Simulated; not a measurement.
# Sr3Cu6SbAs5: band edges up the ladder, part 3 of 3

Aim: the gap, band edges and levels at named points of Sr3Cu6SbAs5.

DFT PBEsol, scalar-relativistic, plane waves, PAW. Earlier steps stand in the parts before.

**5. Levels with PBEsol**

Input file input.yaml:

```yaml
crystal:
  lattice:
    - [4.19376834, -4.1937683433, 0.0]
    - [2.09688417, -2.0968841717, 5.4347801032]
    - [-4.1742181848, -8.3679865215, 0.0]
  atoms:
    - { symbol: Sr, position: [0.6745859004, -0.0158384675, 0.6666666667] }
    - { symbol: Sr, position: [0.3352479944, 0.0012386371, 0.3282653741] }
    - { symbol: Sr, position: [-0.0031532982, 0.0012386371, 0.0050679592] }
    - { symbol: Cu, position: [0.7296106165, 0.5069797974, 0.4854019741] }
    - { symbol: Cu, position: [0.4159933603, 0.5013466127, 0.1666666667] }
    - { symbol: Cu, position: [0.0967429195, 0.5069797974, 0.8479313593] }
    - { symbol: Cu, position: [0.2780076121, 0.5069797974, 0.4854019741] }
    - { symbol: Cu, position: [0.9159933603, 0.5013466127, 0.1666666667] }
    - { symbol: Cu, position: [0.5483459239, 0.5069797974, 0.8479313593] }
    - { symbol: Sb, position: [0.0298910816, 0.2735511701, 0.6666666667] }
    - { symbol: As, position: [0.7137233804, 0.2479524151, 0.3246008242] }
    - { symbol: As, position: [0.3716575378, 0.2479524151, 0.0087325092] }
    - { symbol: As, position: [0.2946498769, 0.7440335796, 0.6666666667] }
    - { symbol: As, position: [0.9655649709, 0.734629599, 0.3342404592] }
    - { symbol: As, position: [0.6331387634, 0.734629599, -0.0009071258] }
basis:
  ecutwfc: 420
kpoints:
  mp_grid: { grid: [8, 8, 8] }
  band_path:
    path: [[0.0, 0.0, 0.0], [0.375, -0.375, -0.375], [0.0, 0.125, -0.5]]
    npoints: 1
hamiltonian:
  xc: pbesol
scf:
  occupations: { method: gaussian, width: 0.1 }
  n_extra_bands: 10
output:
  forces: true
  stress: true
  eigenvalues: true
```

On the command line:

```bash
$ dft run input.yaml --threads 4 --pin off --max-ram 10240MiB --backend cpu --events-out ev --progress --plain --runs-dir out
```

Standard output:

```text
Warning: RAYON_NUM_THREADS=4 ignored (pool sized by the plan → 4); use --threads N
scf.n_extra_bands = 10 over 117 filled bands (N_el = 234.0): the run solves 127 bands
Engine: dft, x86_64-unknown-linux-gnu
Pseudopotentials: kind: paw
Pseudopotential: Sr, paw, valence charge 10, recommended cutoff 420 eV (normal), Sr.paw
Pseudopotential: Cu, paw, valence charge 19, recommended cutoff 420 eV (normal), Cu.paw
Pseudopotential: Sb, paw, valence charge 15, recommended cutoff 420 eV (normal), Sb.paw
Pseudopotential: As, paw, valence charge 15, recommended cutoff 420 eV (normal), As.paw
Functional definition: PBEsol
  exchange = pbesol_x
  correlation = pbesol_c
Crystal: 15 atoms, lattice volume = 285.865 Å³
Basis set: ecut = 420 eV, 5583 PW (Γ), exchange–correlation on 80×90×128 points (8 copies of the dense FFT grid, shifted against one another)
Bands: 127, of which v1, the nominal top of the filled ones, is band 117 counted from 1 (116 counted from 0)
Symmetry: 4 space group operations
Space group: Fmm2 (ITA 42), of the structure as read, at distance tolerance 6.6e-5 Å
k-points: 95 of 512 (time reversal used)
Non-local potential: Sr, projectors of the file, l = 0: 3, l = 1: 2, l = 2: 2
Non-local potential: Cu, projectors of the file, l = 0: 3, l = 1: 2, l = 2: 3, l = 3: 1
Non-local potential: Sb, projectors of the file, l = 0: 2, l = 1: 2, l = 2: 2, l = 3: 2
Non-local potential: As, projectors of the file, l = 0: 2, l = 1: 2, l = 2: 3, l = 3: 1
PAW form: soft (Blöchl's): semilocal exchange-correlation on the pseudo side does not see the compensation charge
PAW frozen core: Sr, regenerated for the run's functional, and the local potential with it (the file was generated under x = pbe(κ = 0.804, μ = 0.2195149727645171), c = pbe(β = 0.06672455060314922))
PAW frozen core: Cu, regenerated for the run's functional, and the local potential with it (the file was generated under x = pbe(κ = 0.804, μ = 0.2195149727645171), c = pbe(β = 0.06672455060314922))
PAW frozen core: Sb, regenerated for the run's functional, and the local potential with it (the file was generated under x = pbe(κ = 0.804, μ = 0.2195149727645171), c = pbe(β = 0.06672455060314922))
PAW frozen core: As, regenerated for the run's functional, and the local potential with it (the file was generated under x = pbe(κ = 0.804, μ = 0.2195149727645171), c = pbe(β = 0.06672455060314922))
PAW one-centre angular grid: Sr, 110 points (default); XC on 64 Gauss nodes
PAW one-centre angular grid: Cu, 590 points (default); XC on 64 Gauss nodes
PAW one-centre angular grid: Sb, 590 points (default); XC on 64 Gauss nodes
PAW one-centre angular grid: As, 590 points (default); XC on 64 Gauss nodes
Initial density: superposition of atomic densities (neutral atoms: chi_scale 0, normalization atom), corrected by the library's trained network
Initial wavefunctions: pseudopotential atomic-orbital guess
Functional: x = pbesol(κ = 0.804, μ = 0.12345679012345678), c = pbesol(β = 0.046)
SCF iter   1: F=—  HF=-80490.145626 eV  |F-HF|=—  |Δ(HF+E_count)|=         —  Δρ=9.87e-3  dr2=1.64e-1  ethr=1.77e-3  ⟨swp⟩=6.4  Hψ=49159  notcnv=0  defer=1
preconditioner: auto → Kerker (q_TF=auto, 2.639 Å⁻¹)  [metal: Δε(μ)=0.003 eV  Ē_g=8.206 eV  σ=0.100 eV  W_gap=0.01  n_scr=88 (ndim 8)  ℏωp=24.1 eV  f_vac=0.000  D(μ)=5.83/eV (n_scr^D=30)]
SCF iter   2: F=—  HF=-80490.119203 eV  |F-HF|=—  |Δ(HF+E_count)|=   2.64e-2  Δρ=1.53e-3  dr2=1.01e-2  ethr=6.99e-5  ⟨swp⟩=2.0  Hψ=19998  notcnv=0  defer=200
SCF iter   3: F=—  HF=-80490.116466 eV  |F-HF|=—  |Δ(HF+E_count)|=   2.74e-3  Δρ=1.41e-3  dr2=7.19e-3  ethr=4.30e-6  ⟨swp⟩=2.0  Hψ=16155  notcnv=0  defer=200
SCF iter   4: F=—  HF=-80490.115389 eV  |F-HF|=—  |Δ(HF+E_count)|=   1.08e-3  Δρ=4.49e-4  dr2=1.53e-3  ethr=3.07e-6  ⟨swp⟩=2.2  Hψ=14670  notcnv=0  defer=200
SCF iter   5: F=—  HF=-80490.115180 eV  |F-HF|=—  |Δ(HF+E_count)|=   2.09e-4  Δρ=1.84e-4  dr2=3.58e-4  ethr=6.54e-7  ⟨swp⟩=2.0  Hψ=20643  notcnv=0  defer=200
SCF iter   6: F=—  HF=-80490.115112 eV  |F-HF|=—  |Δ(HF+E_count)|=   6.82e-5  Δρ=7.98e-5  dr2=3.48e-5  ethr=1.53e-7  ⟨swp⟩=2.0  Hψ=20654  notcnv=0  defer=200
SCF iter   7: F=—  HF=-80490.115042 eV  |F-HF|=—  |Δ(HF+E_count)|=   6.95e-5  Δρ=5.18e-5  dr2=1.51e-5  ethr=1.49e-8  ⟨swp⟩=2.0  Hψ=15999  notcnv=0  defer=200
SCF iter   8: F=—  HF=-80490.115042 eV  |F-HF|=—  |Δ(HF+E_count)|=   1.47e-7  Δρ=3.51e-5  dr2=4.01e-6  ethr=6.44e-9  ⟨swp⟩=2.0  Hψ=21219  notcnv=0  defer=200
SCF iter   9: F=—  HF=-80490.115041 eV  |F-HF|=—  |Δ(HF+E_count)|=   9.52e-7  Δρ=8.97e-6  dr2=5.94e-7  ethr=1.72e-9  ⟨swp⟩=2.0  Hψ=15943  notcnv=0  defer=200
SCF iter  10: F=-80490.115041 eV  HF=-80490.115041 eV  |F-HF|=5.50e-8  |Δ(HF+E_count)|=   2.62e-9  Δρ=3.02e-6  dr2=7.86e-8  ethr=4.27e-11  ⟨swp⟩=8.0  Hψ=62522  notcnv=0
SCF 1 converged in 10 iterations: F = -80490.115041 eV  dr2 = 7.86e-8
NSCF: frozen V_eff on 3 k-points
SCF converged after 10 iterations
Free energy (F): -80490.115041 eV
Harris-Foulkes:  -80490.115041 eV  (|F-HF|=5.50e-8)
Internal energy: -80490.086402 eV  (E = F + TS)
E sigma→0 (E₀):  -80490.100721 eV
Entropy (-TS):   -0.028639 eV (-1.909 meV/atom)
Fermi energy:    12.511574 eV
--- Per-component energies (eV) ---
  E_band       = -3983.315367
  E_kinetic    = 3270.783426
  E_local      = -45432.711654  (includes V_loc(G=0)·N_el)
  E_nonlocal   = 2.779709
  E_hartree    = 21023.776381
  E_xc         = -1584.639837
  E_vxc        = -1676.166579  (∫ρ·V_xc dr)
  E_paw        = -31175.541966  (= ΣΔE_a)
  E_vpaw       = -2195.535507  (= ΣTr[D̂ρ^β])
  E_aug_tail   = 0.001525  (compensation charges beyond the density's cutoff)
  E_ewald      = -26601.338241
  E_core_change = 6.804256  (= ΣΔE_core)
  E_smearing   = -0.028639  (= −TS)
  E_closure    = -0.000000  (closes the sum)
  Σ components = -80490.115041   (vs F -80490.115041, Δ=0.00e0)
--- Forces (eV/Å), atoms counted from 1 ---
  atom   1  Sr     0.00000000     0.00000000    -0.00009675
  atom   2  Sr    -0.00034475    -0.00034475     0.00028453
  atom   3  Sr     0.00034475     0.00034475     0.00028453
  atom   4  Cu    -0.00153036     0.00016929    -0.00089244
  atom   5  Cu     0.00000000    -0.00000000     0.00123040
  atom   6  Cu     0.00153036    -0.00016929    -0.00089244
  atom   7  Cu     0.00016929    -0.00153036    -0.00089244
  atom   8  Cu     0.00000000    -0.00000000     0.00123040
  atom   9  Cu    -0.00016929     0.00153036    -0.00089244
  atom  10  Sb     0.00000000    -0.00000000     0.00137624
  atom  11  As    -0.00062642    -0.00062642    -0.00158354
  atom  12  As     0.00062642     0.00062642    -0.00158354
  atom  13  As     0.00000000    -0.00000000     0.00092228
  atom  14  As     0.00146687     0.00146687     0.00077010
  atom  15  As    -0.00146687    -0.00146687     0.00077010
  max |Σ_I F_I| component: 3.50e-5 eV/Å
--- Stress (GPa, compression-positive) ---
       -0.003796      -0.003314      -0.000000
       -0.003314      -0.003796      -0.000000
       -0.000000      -0.000000      -0.003497
  P = ⅓ Tr σ = -0.0037 GPa (-0.037 kbar)
--- Band table (eV; the first three rows and the last of 95) ---
  k-point 0: bands = ["-100.2283", "-100.2283", "-100.2271", "-100.2270", "-100.1750", "-100.1745", "-57.7913", "-57.7909", "-57.7840", "-57.7831", "-57.7613", "-57.7608", "-57.7503", "-57.7494", "-57.7395", "-57.7392", "-57.7373", "-57.7367", "-57.7156", "-57.7109", "-57.7104", "-57.7101", "-57.6993", "-57.6945", "-23.2652", "-23.2537", "-23.2438", "-23.2266", "-23.2264", "-23.2092", "-23.2090", "-23.2052", "-23.2046", "-23.1812", "-23.1772", "-23.1606", "-23.1601", "-23.1510", "-23.1507", "-23.1503", "-23.1502", "-23.1403", "-23.1398", "-23.1352", "-23.1346", "-23.0832", "-23.0824", "-23.0804", "-23.0787", "-22.7797", "-22.6987", "-22.6872", "-16.4150", "-16.4020", "-16.3990", "-16.3183", "-16.3064", "-4.9491", "-4.9336", "-4.9241", "-4.8852", "-4.8767", "-4.8128", "-4.7872", "-4.7829", "-4.7699", "-0.2665", "0.5883", "0.8291", "1.9772", "2.0514", "3.0819", "6.2643", "6.4063", "6.5667", "6.9883", "7.2060", "7.9383", "7.9863", "8.1505", "8.1565", "8.3450", "8.5583", "8.5976", "8.6169", "8.6445", "8.8330", "8.8664", "8.9238", "8.9632", "8.9747", "9.1199", "9.2137", "9.2185", "9.2279", "9.3230", "9.3650", "9.3964", "9.4191", "9.4485", "9.4614", "9.4946", "9.5292", "9.6267", "9.6352", "9.6824", "9.9912", "10.2056", "10.2658", "10.2855", "10.2962", "10.4186", "10.6215", "10.6376", "10.9351", "12.4819", "12.5120", "12.9055", "13.3551", "13.4058", "14.2901", "14.4556", "14.7201", "14.8174", "15.0288", "15.2732", "15.5345"]
  k-point 1: bands = ["-100.2283", "-100.2283", "-100.2271", "-100.2270", "-100.1750", "-100.1745", "-57.7913", "-57.7909", "-57.7840", "-57.7832", "-57.7614", "-57.7608", "-57.7503", "-57.7495", "-57.7396", "-57.7392", "-57.7373", "-57.7367", "-57.7156", "-57.7109", "-57.7104", "-57.7101", "-57.6993", "-57.6945", "-23.2652", "-23.2537", "-23.2438", "-23.2266", "-23.2264", "-23.2092", "-23.2090", "-23.2052", "-23.2046", "-23.1812", "-23.1772", "-23.1606", "-23.1601", "-23.1510", "-23.1508", "-23.1503", "-23.1502", "-23.1404", "-23.1398", "-23.1353", "-23.1346", "-23.0833", "-23.0824", "-23.0805", "-23.0787", "-22.7797", "-22.6988", "-22.6872", "-16.4150", "-16.4020", "-16.3990", "-16.3183", "-16.3064", "-4.9494", "-4.9367", "-4.9192", "-4.8848", "-4.8717", "-4.8136", "-4.7921", "-4.7828", "-4.7718", "-0.2434", "0.5345", "0.8537", "1.9793", "2.0498", "3.0807", "6.2847", "6.4340", "6.5861", "6.8768", "7.3645", "7.8416", "8.0661", "8.1196", "8.1590", "8.3392", "8.5554", "8.6011", "8.6144", "8.6579", "8.8254", "8.8582", "8.9199", "8.9291", "8.9816", "9.1082", "9.1578", "9.2371", "9.2882", "9.3005", "9.3405", "9.4037", "9.4164", "9.4420", "9.4591", "9.4976", "9.5153", "9.6189", "9.6205", "9.8158", "9.9043", "10.1888", "10.2572", "10.2748", "10.3004", "10.4273", "10.5297", "10.6987", "10.9925", "12.2551", "12.3187", "12.9035", "13.2117", "13.9063", "14.4311", "14.5423", "14.7894", "14.8548", "15.1234", "15.3643", "15.5599"]
  k-point 2: bands = ["-100.2283", "-100.2283", "-100.2271", "-100.2270", "-100.1750", "-100.1745", "-57.7914", "-57.7909", "-57.7840", "-57.7832", "-57.7615", "-57.7606", "-57.7502", "-57.7495", "-57.7397", "-57.7391", "-57.7372", "-57.7368", "-57.7156", "-57.7109", "-57.7104", "-57.7101", "-57.6993", "-57.6945", "-23.2652", "-23.2537", "-23.2438", "-23.2266", "-23.2264", "-23.2092", "-23.2090", "-23.2051", "-23.2046", "-23.1812", "-23.1772", "-23.1606", "-23.1601", "-23.1510", "-23.1508", "-23.1503", "-23.1502", "-23.1404", "-23.1398", "-23.1354", "-23.1344", "-23.0833", "-23.0824", "-23.0805", "-23.0786", "-22.7797", "-22.6989", "-22.6870", "-16.4150", "-16.4020", "-16.3990", "-16.3183", "-16.3064", "-4.9495", "-4.9429", "-4.9058", "-4.8837", "-4.8604", "-4.8154", "-4.8065", "-4.7822", "-4.7769", "-0.1778", "0.4161", "0.8918", "1.9849", "2.0453", "3.0777", "6.3406", "6.5042", "6.6269", "6.7464", "7.6316", "7.7474", "8.0333", "8.1266", "8.1658", "8.3241", "8.5440", "8.6036", "8.6239", "8.6841", "8.8010", "8.8253", "8.8376", "8.9185", "8.9908", "9.0848", "9.1126", "9.2188", "9.2786", "9.3224", "9.3746", "9.3814", "9.4095", "9.4247", "9.4583", "9.5040", "9.5121", "9.5967", "9.7237", "9.7403", "9.9736", "10.1303", "10.2491", "10.2509", "10.3105", "10.3690", "10.4178", "10.8596", "11.0937", "11.9121", "11.9859", "12.4924", "13.7012", "14.4169", "14.6032", "14.8194", "14.9615", "15.0428", "15.2122", "15.5370", "15.8445"]
  k-point 94: bands = ["-100.2283", "-100.2282", "-100.2271", "-100.2271", "-100.1747", "-100.1747", "-57.7907", "-57.7902", "-57.7843", "-57.7836", "-57.7607", "-57.7600", "-57.7511", "-57.7505", "-57.7395", "-57.7390", "-57.7374", "-57.7370", "-57.7128", "-57.7127", "-57.7105", "-57.7105", "-57.6972", "-57.6972", "-23.2652", "-23.2537", "-23.2442", "-23.2265", "-23.2264", "-23.2096", "-23.2096", "-23.2048", "-23.2048", "-23.1812", "-23.1766", "-23.1603", "-23.1602", "-23.1511", "-23.1511", "-23.1503", "-23.1501", "-23.1401", "-23.1401", "-23.1348", "-23.1344", "-23.0828", "-23.0828", "-23.0791", "-23.0790", "-22.7793", "-22.6934", "-22.6933", "-16.4149", "-16.4020", "-16.3986", "-16.3183", "-16.3067", "-5.0241", "-5.0052", "-4.9007", "-4.8850", "-4.8725", "-4.8112", "-4.8001", "-4.7692", "-4.7633", "0.5382", "0.6914", "0.9742", "1.3323", "1.7442", "2.6673", "6.4838", "6.6076", "7.4375", "7.5387", "7.6315", "7.7207", "7.8519", "7.8866", "7.9514", "8.1376", "8.2264", "8.4088", "8.5299", "8.5904", "8.7462", "8.7948", "8.8182", "8.8452", "8.9387", "8.9537", "9.0462", "9.0960", "9.2109", "9.2319", "9.2744", "9.2839", "9.2935", "9.3171", "9.3536", "9.3740", "9.4302", "9.4345", "9.4870", "9.7062", "9.8239", "10.2745", "10.5863", "10.6660", "10.8488", "10.9568", "11.3201", "11.3462", "11.5746", "11.6620", "11.8226", "12.7827", "14.0131", "14.1116", "14.5511", "14.7685", "14.9173", "14.9521", "15.2328", "15.2714", "15.6950"]
```

Run time: 2.1 min. Hardware: 4 threads of Intel Xeon Platinum 8259CL at 2.50GHz (Skylake/Cascade Lake), shared host; peak memory 2.8 GiB.

Levels at named points, in eV from the top of the last band filled by count:

| point | band 115 | band 116 | band 117 | band 118 | band 119 | band 120 |
| --- | --- | --- | --- | --- | --- | --- |
| Γ | -2.07 | -0.53 | -0.50 | -0.10 | 0.35 | 0.40 |
| top* | -1.59 | -0.08 | 0.00 | 0.10 | 0.20 | 0.55 |
| bottom* | -1.51 | -1.41 | -1.37 | -1.05 | 1.26 | 1.27 |

* Points where the relaxation's level has its edges, typed into the path; another level's edges can lie beside them.

**6. All levels side by side**

| level | k mesh | gap (eV) | least direct gap (eV) | top at | bottom at | CPU time (s) |
| --- | --- | --- | --- | --- | --- | --- |
| PBEsol | 8×8×8 | 0.00 | 0.03 | (0.38, -0.38, -0.38) | (0.00, 0.12, -0.50) | 490 |

Gaps are by band count over the mesh and the named points; a gap of 0 means that the bands overlap or touch.

**7. Results**

What follows sums up all 3 parts. Changes of volume or cell count from the first structure of part 1.

```
                                                               quantity                                                                        value
                                            relaxed cell (conventional)  a = 5.931 Å, b = 17.737 Å, c = 10.870 Å, α = 90.00°, β = 90.00°, γ = 90.00°
                                                   space group (0.01 Å)                                                                Fmm2 (No. 42)
                                                                 volume                                                                19.06 Å³/atom
formation energy (elements from runs with the same settings, not shown)                                                                -0.51 eV/atom
                                                            gap, PBEsol                                                                      0.00 eV
```

Relaxation lowered the volume by 0.9 %. At PBEsol the bands touch or overlap. The runs treat Sb without spin-orbit coupling.
